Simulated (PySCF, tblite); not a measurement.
# C8H12BF: geometry, infrared bands and NMR shifts, part 2 of 2

tblite 0.8.0 and PySCF 2.14.0. Atoms count from 0.

## Step 4: Nuclear shieldings: PBE0/pcSseg-1

What the job is given:

```
{"job": {"kind": "nmr", "xc": "PBE0", "basis": "pcSseg-1"}, "charge": 0, "multiplicity": 1}
C      1.475105    -0.704092     2.435388
C      1.633604     0.095085     1.397040
C      0.599847     1.058339     0.891760
C      0.514795     1.016459    -0.618524
B      1.526822     1.894144    -1.400561
F      2.377462     2.657772    -0.734191
C     -0.365352     0.274322    -1.329744
C     -1.405032    -0.666983    -0.948331
C     -2.305844    -1.020973    -1.871900
C     -1.461773    -1.271809     0.423204
H      0.560676    -0.723187     3.006448
H      2.256515    -1.366250     2.768623
H      2.566644     0.100290     0.848447
H      0.927766     2.064416     1.174079
H     -0.360629     0.873338     1.367426
H      1.600347     1.941249    -2.572138
H     -0.310033     0.403170    -2.405609
H     -3.096831    -1.718543    -1.654282
H     -2.294623    -0.610681    -2.867584
H     -1.923579    -0.582012     1.128568
H     -2.062041    -2.178792     0.404780
H     -0.464255    -1.515877     0.777974
```

Level: GIAO PBE0/pcSseg-1 NMR shielding, non-relativistic, gas phase.

Standard output:

```text
coarse grid: 18304 points
cycle   1  E = -436.0576153193  dE =  1.166e+00  |g| = 5.760e-01  |ddm| = 4.270e+00
cycle   2  E = -436.0366780550  dE =  2.094e-02  |g| = 7.236e-01  |ddm| = 1.051e+00
cycle   3  E = -436.1293111450  dE = -9.263e-02  |g| = 9.841e-02  |ddm| = 5.903e-01
cycle   4  E = -436.1309641880  dE = -1.653e-03  |g| = 2.999e-02  |ddm| = 1.017e-01
cycle   5  E = -436.1311492920  dE = -1.851e-04  |g| = 8.781e-03  |ddm| = 3.674e-02
cycle   6  E = -436.1311660686  dE = -1.678e-05  |g| = 4.351e-03  |ddm| = 1.343e-02
cycle   7  E = -436.1311707272  dE = -4.659e-06  |g| = 7.159e-04  |ddm| = 4.156e-03
final grid: 176944 points
cycle   8  E = -436.1957096678  dE = -7.724e-05  |g| = 9.094e-03  |ddm| = 5.111e-02
cycle   9  E = -436.1957052795  dE =  4.388e-06  |g| = 9.985e-03  |ddm| = 1.812e-02
cycle  10  E = -436.1957308097  dE = -2.553e-05  |g| = 2.063e-03  |ddm| = 1.041e-02
cycle  11  E = -436.1957318770  dE = -1.067e-06  |g| = 3.952e-04  |ddm| = 2.072e-03
cycle  12  E = -436.1957319175  dE = -4.050e-08  |g| = 1.240e-04  |ddm| = 5.945e-04
cycle  13  E = -436.1957319214  dE = -3.843e-09  |g| = 5.379e-05  |ddm| = 1.906e-04
cycle  14  E = -436.1957319220  dE = -6.800e-10  |g| = 9.545e-06  |ddm| = 4.928e-05
converged SCF energy = -436.1957319220

GIAO shielding tensors (ppm)
atom      isotropic    diamagn.    paramagn.     s11        s22        s33       span
  0 C       67.408     254.259    -186.851    -40.525     82.705    160.045    200.570
  1 C       37.000     258.323    -221.323    -87.546     46.295    152.250    239.796
  2 C      149.211     248.952     -99.741    131.736    145.880    170.018     38.282
  3 C       38.624     261.846    -223.221    -41.267     -7.592    164.731    205.998
  4 B       52.358     193.032    -140.675     10.651     62.615     83.807     73.156
  5 F      201.232     467.782    -266.550     24.605     94.572    484.519    459.914
  6 C       18.311     253.695    -235.383    -93.405     17.760    130.579    223.984
  7 C       33.907     258.804    -224.897    -81.115     24.272    158.563    239.677
  8 C       51.364     251.049    -199.685    -51.591     65.089    140.593    192.185
  9 C      162.256     250.068     -87.812    147.765    158.532    180.471     32.706
 10 H       26.447      31.910      -5.463     22.589     26.509     30.243      7.654
 11 H       26.450      28.823      -2.372     23.534     25.629     30.188      6.655
 12 H       25.738      32.315      -6.577     22.371     25.298     29.546      7.175
 13 H       28.177      31.159      -2.981     24.420     27.349     32.763      8.343
 14 H       28.496      34.642      -6.146     25.203     28.860     31.426      6.223
 15 H       26.515      29.976      -3.460     24.714     26.156     28.675      3.961
 16 H       24.520      34.917     -10.397     21.976     22.670     28.914      6.938
 17 H       25.962      30.115      -4.153     22.669     25.100     30.117      7.448
 18 H       26.039      31.194      -5.155     22.891     25.075     30.150      7.259
 19 H       29.239      31.886      -2.647     25.775     28.595     33.349      7.574
 20 H       29.771      30.875      -1.104     25.345     29.013     34.954      9.610
 21 H       28.915      33.488      -4.573     23.610     27.765     35.371     11.762
```

It took 3.2 min on 1 thread of Intel Xeon at 2.50GHz, shared host; peak memory 1.1 GiB.

Shifts follow as δ = σ(reference) − σ, with reference shieldings (ppm) from runs at the same level and on the same kind of geometry: 1H TMS 31.72, 13C TMS 186.9, 19F CFCl3 170.9, 11B BF3·OEt2 100.1. The references are single molecules in the gas phase, so shifts against H2O, NH3, PH3, H3PO4 or CFCl3 are not on the usual liquid scales and can be off by tens of ppm. Atoms listed in one row are averaged.

```
        atoms                           environment  σ (ppm)  δ (ppm)  δ scaled to CDCl3
           C6                             alkene CH     18.3    168.6              162.7
           C7       fully substituted alkene carbon     33.9    153.0              147.4
           C1                             alkene CH     37.0    149.9              144.4
           C3       fully substituted alkene carbon     38.6    148.3              142.8
           C8                  terminal =CH2 carbon     51.4    135.6              130.4
           C0                  terminal =CH2 carbon     67.4    119.5              114.7
           C2                       allylic sp3 CH2    149.2     37.7               34.9
           C9                 allylic methyl carbon    162.3     24.7               22.2
          H16              hydrogen on an alkene CH    24.52     7.20               6.89
          H12              hydrogen on an alkene CH    25.74     5.98               5.74
          H17    hydrogen on a terminal =CH2 carbon    25.96     5.75               5.53
          H18    hydrogen on a terminal =CH2 carbon    26.04     5.68               5.46
          H10    hydrogen on a terminal =CH2 carbon    26.45     5.27               5.07
          H11    hydrogen on a terminal =CH2 carbon    26.45     5.27               5.07
          H15    hydrogen on a boron bonded to C, F    26.52     5.20                  –
     H13, H14        hydrogen on an allylic sp3 CH2    28.34     3.38               3.29
H19, H20, H21  hydrogen on an allylic methyl carbon    29.31     2.41               2.38
           B4               boron bonded to C, F, H     52.4     47.7                  –
           F5                  fluorine bonded to B    201.2    -30.3                  –
```

The scaled column applies a straight-line fit of computed shieldings to shifts measured in CDCl3, and one for carbons that bear F (root-mean-square error 0.16 ppm for H, 1.9 ppm for C).

The run also stored atomic charges by several schemes (e):

```
atoms  Mulliken    IAO  Hirshfeld  ESP fit
   C0     -0.16  -0.33      -0.11    -0.54
   C1     -0.22  -0.12      -0.03    -0.02
   C2     -0.12  -0.27      -0.07    -0.20
   C3     -0.43  -0.16      -0.08    -0.07
   B4      0.55   0.36       0.20     0.47
   F5     -0.29  -0.31      -0.13    -0.27
   C6      0.02  -0.09      -0.02    -0.42
   C7     -0.41   0.02       0.02     0.55
   C8     -0.05  -0.30      -0.09    -0.65
   C9     -0.16  -0.43      -0.12    -0.65
```

Mayer bond orders: C0–C1 1.99, C1–C2 1.00, C2–C3 1.03, C3–B4 0.99, B4–F5 1.11, C3–C6 1.76, C6–C7 1.09, C7–C8 1.89, C7–C9 1.06.

The fields below are evaluated on a grid from the run's orbitals.

Frontier orbitals at PBE0/pcSseg-1, with the share of their density that lies nearest to each atom:

```
orbital  energy (eV)                                   lies on
   HOMO        -6.93  C3, C8 about 23 % each; C7 13 %; C6 10 %
   LUMO        -1.89  B4 21 %; C6, C8 about 18 % each; C3 13 %
```

ELF in a plane through or near 12 of the atoms.

Ten even steps from ' ' (0.00) to '@' (1.00):
```
                                                        
                                                        
                                                        
                                                        
                ..==::          ..::..                  
              ==@@@@@@--        **%%**--::..            
              ::@@@@@@**%%@@==  **%%==++**==            
        **%%--  --%%##--@@@@##  ++**::--**==..          
      **@@@@@@==  ==##**##%%..  **####%%**==::          
      ::%%@@%%--##--::++..    ..**--++**++::            
        ..====..****++%%++==----::==**##++..            
        **@@@@@@--..++::::@@**++--                      
        ##@@@@@@  ++@@@@++++**%%##..                    
          ++##..  @@@@@@::  ++**::--++**--              
                  ++##::  **@@++..++####++..            
                        ++@@@@@@++::++**--              
                        ##@@@@@@==    ..                
                        ..++%%##..                      
                                                        
                                                        
```
The map spans 12.9 Å across and 12.3 Å up, centred on the molecule. Atoms in the plane (x, y in Å): C0 (2.3, 1.8), C1 (2.1, 0.5), B4 (1.0, -2.6), C6 (-0.9, -1.1), C7 (-1.8, 0.1), C8 (-3.1, -0.1), H15 (0.4, -3.5), H16 (-1.5, -1.9), H17 (-3.8, 0.7), H18 (-3.6, -1.1), H20 (-2.1, 2.2), H21 (-0.4, 1.6).

log10 of the density (e/Å³) in the same plane.

Ten even steps from '0' (-4.0) to '9' (1.2):
```
0000000000000000000000000000
0000000000000000000000000000
0000000000000000000000000000
0000000001110000122110000000
0000001233332222344433100000
0000002355554434566654310000
0001223468777655678765321000
0012445557788765679865421000
0024567667777655678765321000
0024578888876555789765320000
0023568988877666677654210000
0013568766788877655443100000
0012456656787777655442000000
0001234446776677767654100000
0000011224455677778764100000
0000000012235677666653100000
0000000000124566544431000000
0000000000012344322100000000
0000000000001111100000000000
0000000000000000000000000000
```
The map spans 12.9 Å across and 12.3 Å up, centred on the molecule. Atoms in the plane (x, y in Å): C0 (2.3, 1.8), C1 (2.1, 0.5), B4 (1.0, -2.6), C6 (-0.9, -1.1), C7 (-1.8, 0.1), C8 (-3.1, -0.1), H15 (0.4, -3.5), H16 (-1.5, -1.9), H17 (-3.8, 0.7), H18 (-3.6, -1.1), H20 (-2.1, 2.2), H21 (-0.4, 1.6).

On the surface of density 0.002 e/bohr³ the electrostatic potential runs from -0.88 V near F5 to 0.95 V near B4.

## Step 5: Outcome

The summary covers parts 1 to 2.

| quantity | value |
| --- | --- |
| strongest single infrared mode (GFN2-xTB) | 1275 cm⁻¹, 581 km/mol |
| zero-point energy (GFN2-xTB) | 111.0 kcal/mol |
| 13C shifts against TMS (PBE0/pcSseg-1) | 168.6, 153.0, 149.9, 148.3, 135.6, 119.5, 37.7, 24.7 ppm |
| 1H shifts against TMS (PBE0/pcSseg-1, means over atoms taken as alike) | 7.20, 5.98, 5.75, 5.68, 5.27, 5.27, 5.20, 3.38, 2.41 ppm |
| 11B shifts against BF3·OEt2 (PBE0/pcSseg-1) | 47.7 ppm |
| 19F shifts against CFCl3 (PBE0/pcSseg-1) | -30.3 ppm |
| surface potential, least and greatest | -0.88 V and 0.95 V |

In words: The optimisation took 209 steps and gained 0.444 eV; among the close pairs (by a distance rule), B4–F5 changed most, from 1.438 to 1.323 Å. All 60 modes are real, so the xTB geometry is a minimum. The strongest single mode, at 1275 cm⁻¹, moves mainly B4. GFN2-xTB is a fitted tight-binding method: band positions and strengths are rough. Its intensities can rank the bands wrongly. At PBE0/pcSseg-1: Shielding is most anisotropic at F5 (span 460 ppm, paramagnetic term -267 ppm). At PBE0/pcSseg-1, counted by nearest atom on the grid, the HOMO lies on C3, C8 about 23 % each; C7 13 %, the LUMO on B4 21 %; C6, C8 about 18 % each.
